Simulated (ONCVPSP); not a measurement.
# An ONCV potential for actinium, from input to tests

Task: generate the file, and judge it by its errors in other configurations, its logarithmic derivatives, its ghosts and its cutoff.

Method: ONCVPSP 4.0.1, PBE, scalar-relativistic.

### Step 1. Starting point

The settings as typed:

```json
{
 "element": "actinium (Ac, Z = 89)",
 "type": "optimised norm-conserving Vanderbilt (ONCV)",
 "frozen core": "[Xe] 4f14",
 "valence charge": "21",
 "reference configuration": "5d10 6s2 6p6 6d1 7s2",
 "partial waves": "6s+7s: rc 3.05 bohr, ncon 4, nbas 8, qcut 5.2 1/bohr, 2 projectors; 6p: rc 2.95 bohr, ncon 4, nbas 7, qcut 5.8 1/bohr, 2 projectors, debl 3.3 Ha; 5d+6d: rc 1.50 bohr, ncon 5, nbas 10, qcut 12 1/bohr, 2 projectors; f scattering state at 0.05 Ha: rc 2.50 bohr, ncon 4, nbas 7, qcut 4.9 1/bohr, 2 projectors, debl 2.6 Ha",
 "local potential": "polynomial inside 1.40 bohr (lpopt 5, dvloc0 4 Ha)",
 "core correction": "not asked for"
}
```

The outer shells as boxes (Hund's rule for the drawing; the calculation is spin-unpolarised):

```
[Xe] core
4f [↑↓][↑↓][↑↓][↑↓][↑↓][↑↓][↑↓]
5d [↑↓][↑↓][↑↓][↑↓][↑↓]
6s [↑↓]
6p [↑↓][↑↓][↑↓]
6d [↑ ][  ][  ][  ][  ]
7s [↑↓]
```

The nodes and maxima of the atom's own shells, from an earlier all-electron run, set the scale for the radii.

All-electron outer shells of the reference configuration (PBE, scalar-relativistic, ld1.x):

```
shell  level (eV)  outermost node (bohr)  outermost maximum (bohr)
   5p     -175.13                   0.43                      0.75
   5d      -80.13                   0.45                      0.86
   6s      -40.59                   0.84                      1.45
   6p      -20.12                   0.95                      1.75
   7s       -3.94                   1.90                      3.76
   6d       -2.25                   1.17                      2.65
   7p       -1.18                   2.40                      5.20
```

### Step 2. Generating the potential

The input, Ac.dat:

```
# ATOM AND REFERENCE CONFIGURATION
# atsym  z   nc   nv     iexc    psfile
  Ac 89.00   12    5        4      upf
#
#   n    l    f
    1    0    2.00
    2    0    2.00
    2    1    6.00
    3    0    2.00
    3    1    6.00
    3    2   10.00
    4    0    2.00
    4    1    6.00
    4    2   10.00
    4    3   14.00
    5    0    2.00
    5    1    6.00
    5    2   10.00
    6    0    2.00
    6    1    6.00
    6    2    1.00
    7    0    2.00
#
# PSEUDOPOTENTIAL AND OPTIMIZATION
# lmax
    3
#
#   l,   rc,      ep,       ncon, nbas, qcut
    0    3.05    0.00    4    8    5.20
    1    2.95    0.00    4    7    5.80
    2    1.50    0.00    5   10   12.00
    3    2.50    0.05    4    7    4.90
#
# LOCAL POTENTIAL
# lloc, lpopt,  rc(5),   dvloc0
    4    5    1.40    4.00
#
# VANDERBILT-KLEINMAN-BYLANDER PROJECTORs
# l, nproj, debl
    0    2    0.90
    1    2    3.30
    2    2    3.70
    3    2    2.60
#
# MODEL CORE CHARGE
# icmod, fcfact, rcfact
    0    0.00    0.00
#
# LOG DERIVATIVE ANALYSIS
# epsh1, epsh2, depsh
   -4.00    5.00    0.02
#
# OUTPUT GRID
# rlmax, drl
    6.00    0.01
#
# TEST CONFIGURATIONS
# ncnf
    4
# nvcnf
#   n    l    f
    5
    5    2   10.00
    6    0    2.00
    6    1    6.00
    6    2    1.00
    7    0    1.00
#
    5
    5    2   10.00
    6    0    2.00
    6    1    6.00
    6    2    1.00
    7    0    0.00
#
    5
    5    2   10.00
    6    0    2.00
    6    1    6.00
    6    2    0.00
    7    0    0.00
#
    6
    5    2   10.00
    6    0    2.00
    6    1    6.00
    6    2    1.00
    7    0    0.00
    7    1    2.00
#
```

Started as:

```sh
$ oncvpsp.x < Ac.dat > Ac.out
```

Output in Ac.out (without the consistency checks and plot data):

```text
ONCVPSP  (Optimized Norm-Conservinng Vanderbilt PSeudopotential)
scalar-relativistic version 4.0.1

#   n    l    f        energy (Ha)
    1    0    2.00    -3.9367596E+03
    2    0    2.00    -7.2674669E+02
    2    1    6.00    -6.0996297E+02
    3    0    2.00    -1.8122699E+02
    3    1    6.00    -1.4853843E+02
    3    2   10.00    -1.1881101E+02
    4    0    2.00    -4.5031285E+01
    4    1    6.00    -3.4345182E+01
    4    2   10.00    -2.3124342E+01
    4    3   14.00    -1.1052745E+01
    5    0    2.00    -9.6571554E+00
    5    1    6.00    -6.4360339E+00
    5    2   10.00    -2.9446859E+00
    6    0    2.00    -1.4915869E+00
    6    1    6.00    -7.3944880E-01
    6    2    1.00    -8.2770368E-02
    7    0    2.00    -1.4497874E-01

Reference configufation results
  iterations    26
  all-electron total energy (Ha)   -2.57038766D+04

Begin loop to  construct optimized pseudo wave functions
and semi-local pseudopoentials for all angular momenta

Calculating optimized projector #   1

 for l=   0

    Fraction of norm inside rc  0.989631
    Optimizing pswf for qcut=   5.20 a_B^-1,  ecut=  13.52 Ha
    Residual kinetic energy error=  7.66D-09 Ha

    Energy error per electron        Cutoff
         Ha          eV             Ha
         0.01000     0.27211        4.16
         0.00100     0.02721        6.71
         0.00010     0.00272        8.52
         0.00001     0.00027       10.00

Calculating optimized projector #   2

 for l=   0

    Fraction of norm inside rc  0.173675
    Optimizing pswf for qcut=   5.20 a_B^-1,  ecut=  13.52 Ha
    Residual kinetic energy error=  1.44D-08 Ha

    Energy error per electron        Cutoff
         Ha          eV             Ha
         0.01000     0.27211        2.62
         0.00100     0.02721        6.69
         0.00010     0.00272        8.76
         0.00001     0.00027       10.34

   Wellstate for l =  1  n =  9
     eigenvalue =   2.5606
     asymptotic potential =   3.0606
     half-point radius =  4.7971

Calculating optimized projector #   1

 for l=   1

    Fraction of norm inside rc  0.917638
    Optimizing pswf for qcut=   5.80 a_B^-1,  ecut=  16.82 Ha
    Residual kinetic energy error=  2.48D-08 Ha

    Energy error per electron        Cutoff
         Ha          eV             Ha
         0.01000     0.27211        3.43
         0.00100     0.02721        8.46
         0.00010     0.00272       10.90
         0.00001     0.00027       12.80

Calculating optimized projector #   2

 for l=   1

    Fraction of norm inside rc  0.189254
    Optimizing pswf for qcut=   5.80 a_B^-1,  ecut=  16.82 Ha
    Residual kinetic energy error=  1.08D-06 Ha

    Energy error per electron        Cutoff
         Ha          eV             Ha
         0.01000     0.27211        8.92
         0.00100     0.02721       12.52
         0.00010     0.00272       14.25
         0.00001     0.00027       15.99

Calculating optimized projector #   1

 for l=   2

    Fraction of norm inside rc  0.932575
    Optimizing pswf for qcut=  11.99 a_B^-1,  ecut=  71.87 Ha
    Residual kinetic energy error=  6.59D-08 Ha

    Energy error per electron        Cutoff
         Ha          eV             Ha
         0.01000     0.27211       31.06
         0.00100     0.02721       37.71
         0.00010     0.00272       43.06
         0.00001     0.00027       47.56

Calculating optimized projector #   2

 for l=   2

    Fraction of norm inside rc  0.035438
    Optimizing pswf for qcut=  11.99 a_B^-1,  ecut=  71.87 Ha
    Residual kinetic energy error=  9.42D-09 Ha

    Energy error per electron        Cutoff
         Ha          eV             Ha
         0.01000     0.27211       23.52
         0.00100     0.02721       31.72
         0.00010     0.00272       38.36
         0.00001     0.00027       43.68

WARNING wellstate: localized bound state found for n= 5 l= 3
WARNING this state with energy  0.00110515
WARNING will be used for the first projector

   Wellstate for l =  3  n =  8
     eigenvalue =   2.6011
     asymptotic potential =   3.1011
     half-point radius =  4.8446

Calculating optimized projector #   1

 for l=   3

    Fraction of norm inside rc  0.716739
    Optimizing pswf for qcut=   4.90 a_B^-1,  ecut=  12.01 Ha
    Residual kinetic energy error=  8.84D-03 Ha

    Energy error per electron        Cutoff
         Ha          eV             Ha
         0.01000     0.27211       11.95
         0.00100     0.02721       29.01
         0.00010     0.00272       68.93

Calculating optimized projector #   2

 for l=   3

    Fraction of norm inside rc  0.196387
    Optimizing pswf for qcut=   4.90 a_B^-1,  ecut=  12.01 Ha
    Residual kinetic energy error=  1.20D-01 Ha

    Energy error per electron        Cutoff
         Ha          eV             Ha
         0.01000     0.27211       32.29
         0.00100     0.02721       41.47
         0.00010     0.00272       48.49
         0.00001     0.00027       67.41

Construct Vanderbilt / Kleinmman-Bylander projectors

B matrix Hermiticity error, ll=   0
   1   2    1.1101E-04

  Orthonormal projector coefficients  6.5938E+00  9.0791E-01

B matrix Hermiticity error, ll=   1
   1   2    2.7377E-04

  Orthonormal projector coefficients  6.2501E+00  9.9979E-01

B matrix Hermiticity error, ll=   2
   1   2    4.2037E-04

  Orthonormal projector coefficients -4.5940E+00 -1.0220E+00

B matrix Hermiticity error, ll=   3
   1   2    1.9619E-04

  Orthonormal projector coefficients -4.5317E+00 -1.9911E+00

Pseudoatom total energy -159.103039

Diagnostic tests using Vanderbilt-Kleinman-Bylander pseudopotentials
  1 or more projectors used as specified by nproj input data

   l    rcore       rmatch      e in        delta e   norm test  slope test

   0   3.0614095   3.1543605  -1.4915869   0.0000001   1.0000915   1.0000800
   0   3.0614095   3.1543605  -0.1449787   0.0000002   1.0000111   1.0000069

   1   2.9534767   3.0431506  -0.7394488  -0.0000002   1.0000552   1.0000560
   1   2.9534767   3.0431506   2.5605512   0.0000009   1.0001911   1.0001911

   2   1.5023175   1.5479311  -2.9446859  -0.0000169   1.0003259   1.0003406
   2   1.5023175   1.5479311  -0.0827704   0.0000154   1.0001296   1.0001190

   3   2.5129744   2.5892737   0.0011051   0.0000002   1.0001163   1.0001163
   3   2.5129744   2.5892737   2.6011052   0.0000119   1.0001587   1.0001587

 Testing for bound ghosts
   n   l    E NL Schr. Eq   E Basis Diag.   E Cutoff

   1   0       -1.491587       -1.491521     28.40
       0                       -0.746874     28.40  WARNING - GHOST(-)
   2   0       -0.144979       -0.141528     28.40

   2   1       -0.739449       -0.739427     25.70

   3   2       -2.944703       -2.944700    246.57
   4   2       -0.082755        0.033534    246.57

 Testing for highly-localized positive-energy ghosts
       l    <radius>/rc     E Basis Diag.   E Cutoff

       1        0.385993        3.916566     25.70  WARNING - GHOST(+)

Test configuration 0

   n   l     f        eae           eps        diff
   1   0  2.0000-3936.75964276
   2   0  2.0000 -726.74668647
   2   1  6.0000 -609.96296862
   3   0  2.0000 -181.22699204
   3   1  6.0000 -148.53842503
   3   2 10.0000 -118.81100840
   4   0  2.0000  -45.03128508
   4   1  6.0000  -34.34518221
   4   2 10.0000  -23.12434158
   4   3 14.0000  -11.05274549
   5   0  2.0000   -9.65715540
   5   1  6.0000   -6.43603385
   5   2 10.0000   -2.94468589   -2.94470277   -1.69D-05
   6   0  2.0000   -1.49158693   -1.49158685    7.55D-08
   6   1  6.0000   -0.73944880   -0.73944898   -1.75D-07
   6   2  1.0000   -0.08277037   -0.08275499    1.54D-05
   7   0  2.0000   -0.14497874   -0.14497850    2.40D-07

    Total energies and differences
      AE_ref= -2.57038766D+04  AE_tst= -2.57038766D+04  dif=  0.00D+00
      PS_ref= -1.59103039D+02  PS_tst= -1.59103039D+02  dif= -7.96D-13
      PSP excitation error=  7.96D-13

Test configuration 1

   n   l     f        eae           eps        diff
   1   0  2.0000-3936.97444227
   2   0  2.0000 -726.96091656
   2   1  6.0000 -610.17719622
   3   0  2.0000 -181.44124361
   3   1  6.0000 -148.75267554
   3   2 10.0000 -119.02522792
   4   0  2.0000  -45.24551349
   4   1  6.0000  -34.55939204
   4   2 10.0000  -23.33852785
   4   3 14.0000  -11.26693063
   5   0  2.0000   -9.87109469
   5   1  6.0000   -6.64983989
   5   2 10.0000   -3.15813610   -3.15904860   -9.13D-04
   6   0  2.0000   -1.70407783   -1.70462494   -5.47D-04
   6   1  6.0000   -0.95085297   -0.95084751    5.46D-06
   6   2  1.0000   -0.27369279   -0.27365430    3.85D-05
   7   0  1.0000   -0.31870128   -0.31874962   -4.83D-05

    Total energies and differences
      AE_ref= -2.57038766D+04  AE_tst= -2.57036466D+04  dif=  2.30D-01
      PS_ref= -1.59103039D+02  PS_tst= -1.58872919D+02  dif=  2.30D-01
      PSP excitation error= -8.64D-05

Test configuration 2

   n   l     f        eae           eps        diff
   1   0  2.0000-3937.22573634
   2   0  2.0000 -727.21147405
   2   1  6.0000 -610.42774363
   3   0  2.0000 -181.69177052
   3   1  6.0000 -149.00319744
   3   2 10.0000 -119.27572272
   4   0  2.0000  -45.49592035
   4   1  6.0000  -34.80975974
   4   2 10.0000  -23.58885545
   4   3 14.0000  -11.51725124
   5   0  2.0000  -10.12084807
   5   1  6.0000   -6.89931924
   5   2 10.0000   -3.40697541   -3.40918132   -2.21D-03
   6   0  2.0000   -1.95050922   -1.95187302   -1.36D-03
   6   1  6.0000   -1.19388860   -1.19384877    3.98D-05
   6   2  1.0000   -0.49092224   -0.49086013    6.21D-05

    Total energies and differences
      AE_ref= -2.57038766D+04  AE_tst= -2.57032332D+04  dif=  6.43D-01
      PS_ref= -1.59103039D+02  PS_tst= -1.58459292D+02  dif=  6.44D-01
      PSP excitation error= -2.90D-04

Test configuration 3

psatom: WARNING lschvkbb convergence error n,l,iter=   4   2   4
ea(ii),et,emin,emax -8.946988E-02 -9.841687E-02 -9.841687E-02 -9.841687E-02
run_config: WARNING for fully non-local PS atom, stg. 1
 WARNING no output for configuration 4

Test configuration 4

   n   l     f        eae           eps        diff
   1   0  2.0000-3936.85436001
   2   0  2.0000 -726.84102813
   2   1  6.0000 -610.05724867
   3   0  2.0000 -181.32156988
   3   1  6.0000 -148.63299458
   3   2 10.0000 -118.90555041
   4   0  2.0000  -45.12591747
   4   1  6.0000  -34.43978888
   4   2 10.0000  -23.21892311
   4   3 14.0000  -11.14733510
   5   0  2.0000   -9.75150482
   5   1  6.0000   -6.53016317
   5   2 10.0000   -3.03834499   -3.04065716   -2.31D-03
   6   0  2.0000   -1.58458003   -1.58522931   -6.49D-04
   6   1  6.0000   -0.82965696   -0.82922863    4.28D-04
   6   2  1.0000   -0.14790074   -0.14769049    2.10D-04
   7   1  2.0000   -0.08318981   -0.08321621   -2.64D-05

    Total energies and differences
      AE_ref= -2.57038766D+04  AE_tst= -2.57036626D+04  dif=  2.14D-01
      PS_ref= -1.59103039D+02  PS_tst= -1.58889159D+02  dif=  2.14D-01
      PSP excitation error=  1.29D-04
```

Wall time 12 s (1 thread of AMD EPYC 7R43, shared host).

The projector energies used in the f channel were 0.001, 2.601 Ha; the program set a typed value aside.

All-electron and pseudo partial waves u(r) = r·R(r), from the program's wave files:

| r (bohr) | 5d AE | 5d PS | 6s AE | 6s PS |
| --- | --- | --- | --- | --- |
| 0.152 | 0.1007 | 0.0303 | -0.1210 | 0.1157 |
| 0.305 | -0.6360 | 0.2092 | 0.2974 | 0.2335 |
| 0.458 | 0.0360 | 0.5463 | -0.3280 | 0.3524 |
| 0.610 | 0.7811 | 0.9042 | -0.5167 | 0.4695 |
| 0.762 | 1.1371 | 1.1291 | -0.2139 | 0.5810 |
| 0.915 | 1.1720 | 1.1586 | 0.2341 | 0.6809 |
| 1.068 | 1.0388 | 1.0363 | 0.6076 | 0.7610 |
| 1.220 | 0.8506 | 0.8506 | 0.8396 | 0.8147 |
| 1.372 | 0.6642 | 0.6640 | 0.9431 | 0.8386 |
| 1.525 | 0.5021 | 0.5019 | 0.9513 | 0.8316 |
| 1.678 | 0.3715 | 0.3714 | 0.8977 | 0.7960 |
| 1.830 | 0.2712 | 0.2711 | 0.8106 | 0.7376 |
| 1.982 | 0.1958 | 0.1957 | 0.7091 | 0.6634 |
| 2.135 | 0.1398 | 0.1398 | 0.6053 | 0.5802 |
| 2.288 | 0.0992 | 0.0991 | 0.5075 | 0.4956 |
| 2.440 | 0.0701 | 0.0701 | 0.4201 | 0.4153 |
| 2.592 | 0.0494 | 0.0494 | 0.3441 | 0.3426 |
| 2.745 | 0.0346 | 0.0346 | 0.2790 | 0.2787 |
| 2.898 | 0.0242 | 0.0242 | 0.2247 | 0.2247 |
| 3.050 | 0.0169 | 0.0169 | 0.1802 | 0.1802 |
| 3.202 | 0.0118 | 0.0118 | 0.1439 | 0.1439 |
| 3.355 | 0.0082 | 0.0082 | 0.1143 | 0.1143 |
| 3.508 | 0.0057 | 0.0057 | 0.0905 | 0.0905 |
| 3.660 | 0.0040 | 0.0040 | 0.0716 | 0.0716 |
| 3.812 | 0.0028 | 0.0028 | 0.0565 | 0.0565 |
| 3.965 | 0.0019 | 0.0019 | 0.0444 | 0.0444 |

### Step 3. Transferability, from the output's test configurations

1 test gave no usable energy difference (5d10 6s2 6p6 6d0 7s0).

The tests as a table, with energies relative to 5d10 6s2 6p6 6d1 7s2.

```csv
valence configuration,charge,ΔE all-electron (eV),error AE − PS (meV)
5d10 6s2 6p6 6d1 7s1,+1,6.260,-2.4
5d10 6s2 6p6 6d1 7s0,+2,17.509,-7.9
5d10 6s2 6p6 6d1 7s0 7p2,0,5.823,+3.5
```

### Step 4. Scattering by logarithmic derivatives

Taken from the files of the generation run. The phase is arctan(r·R′/R) of the radial function R, unwrapped, with energies in Ha. A pole is an energy at which the radial function vanishes at the test radius. The pseudo phase is shifted by a multiple of π to meet the all-electron one at the reference energy. Levels narrower than the energy grid can be missing from the poles. The last column is the largest difference on the grid between −0.5 and +0.5 Ha.

```tsv
channel	radius (bohr)	reference (Ha)	poles AE	poles PS	window around the reference with phases within 0.05 rad (Ha)	largest difference near zero (rad)
s	3.10	-0.14	-1.45, 1.33	-1.45, -0.74, 1.33, 4.83	-0.7 to 2.6	0.000
p	2.99	-0.74	-0.55, 2.47	-0.55, 2.47, 3.96	below 3.6	0.006
d	1.52	-0.08	-2.33	-2.33	the whole range	0.000
f	2.54	0.00	0.26, 3.26	0.26, 3.27	below 4.6	0.000
```

Phases (rad) along the scan:

| E (Ha) | p AE | p PS | d AE | d PS |
| --- | --- | --- | --- | --- |
| -3.98 | 1.426 | 1.426 | 0.627 | 0.627 |
| -3.50 | 1.413 | 1.413 | -0.473 | -0.473 |
| -3.02 | 1.395 | 1.395 | -1.263 | -1.263 |
| -2.54 | 1.370 | 1.370 | -1.510 | -1.510 |
| -2.06 | 1.330 | 1.330 | -1.629 | -1.629 |
| -1.58 | 1.248 | 1.247 | -1.707 | -1.707 |
| -1.10 | 0.855 | 0.854 | -1.773 | -1.773 |
| -0.62 | -1.504 | -1.505 | -1.839 | -1.840 |
| -0.14 | -1.796 | -1.797 | -1.916 | -1.916 |
| 0.34 | -2.193 | -2.200 | -2.017 | -2.017 |
| 0.82 | -3.886 | -3.900 | -2.167 | -2.167 |
| 1.30 | -4.468 | -4.470 | -2.416 | -2.416 |
| 1.78 | -4.614 | -4.614 | -2.847 | -2.846 |
| 2.26 | -4.688 | -4.688 | -3.433 | -3.431 |
| 2.74 | -4.744 | -4.744 | -3.896 | -3.894 |
| 3.22 | -4.805 | -4.807 | -4.163 | -4.162 |
| 3.70 | -4.908 | -4.982 | -4.319 | -4.318 |
| 4.18 | -5.300 | -8.093 | -4.417 | -4.417 |
| 4.66 | -7.298 | -9.653 | -4.485 | -4.484 |

### Step 5. Plane-wave cutoff and ghosts

Read off the output, the cutoffs (Ha) at which the residual kinetic energy of the hardest occupied pseudo-wave falls to 1 and 0.1 mHa per electron: 38 Ha and 43 Ha.

The program's own ghost test: GHOST(-) flagged for s at -20.3 eV; GHOST(+) flagged for p at 106.6 eV.

Cutoff (Ha) at which the first wave of each channel reaches a given error (Ha per electron):

| error | s | p | d | f |
| --- | --- | --- | --- | --- |
| 1.0e-02 | 4.2 | 3.4 | 31.1 | 12.0 |
| 3.2e-03 | 5.6 | 6.8 | 34.5 | 18.8 |
| 1.0e-03 | 6.7 | 8.5 | 37.7 | 29.0 |
| 3.2e-04 | 7.7 | 9.8 | 40.7 | 33.3 |
| 1.0e-04 | 8.5 | 10.9 | 43.1 | 68.9 |

### Step 6. Outcome

| quantity | value |
| --- | --- |
| cutoffs for 1 and 0.1 mHa per electron, occupied waves | 38 Ha and 43 Ha |
| bound ghosts | s at -20.32 eV |
| GHOST(+) flags | p at 107 eV |
| largest test error (AE − PS) | -7.9 meV, for 5d10 6s2 6p6 6d1 7s0 (1 test unsolved) |
| largest phase difference near zero energy, channels read | 0.006 rad |
| projector energies reset by the program | f: 0.001, 2.601 Ha |

It has a bound ghost (s), a state that the atom doesn't have, and that rules the file out. The worst unpolarised test, 5d10 6s2 6p6 6d1 7s0, is off by 7.9 meV on 17.5 eV; by total energies transferability rates as good where solved. Atomic tests can pass in spite of a ghost, since they solve only for the levels asked. Of the tests 1 gave no usable energy difference, which is a warning in itself. The potential is hard: the looser tolerance needs 38 Ha. At the looser tolerance the 5d wave is the slowest; 6d needs 32 Ha. Near zero energy the phases of the channels with partial waves agree within 0.006 rad. The pseudo curves have a pole with no partner nearby in the atom's: s at -0.74 Ha. The program also flags highly localised states, GHOST(+) (p). These are tests on the free atom; a crystal test is still owed.
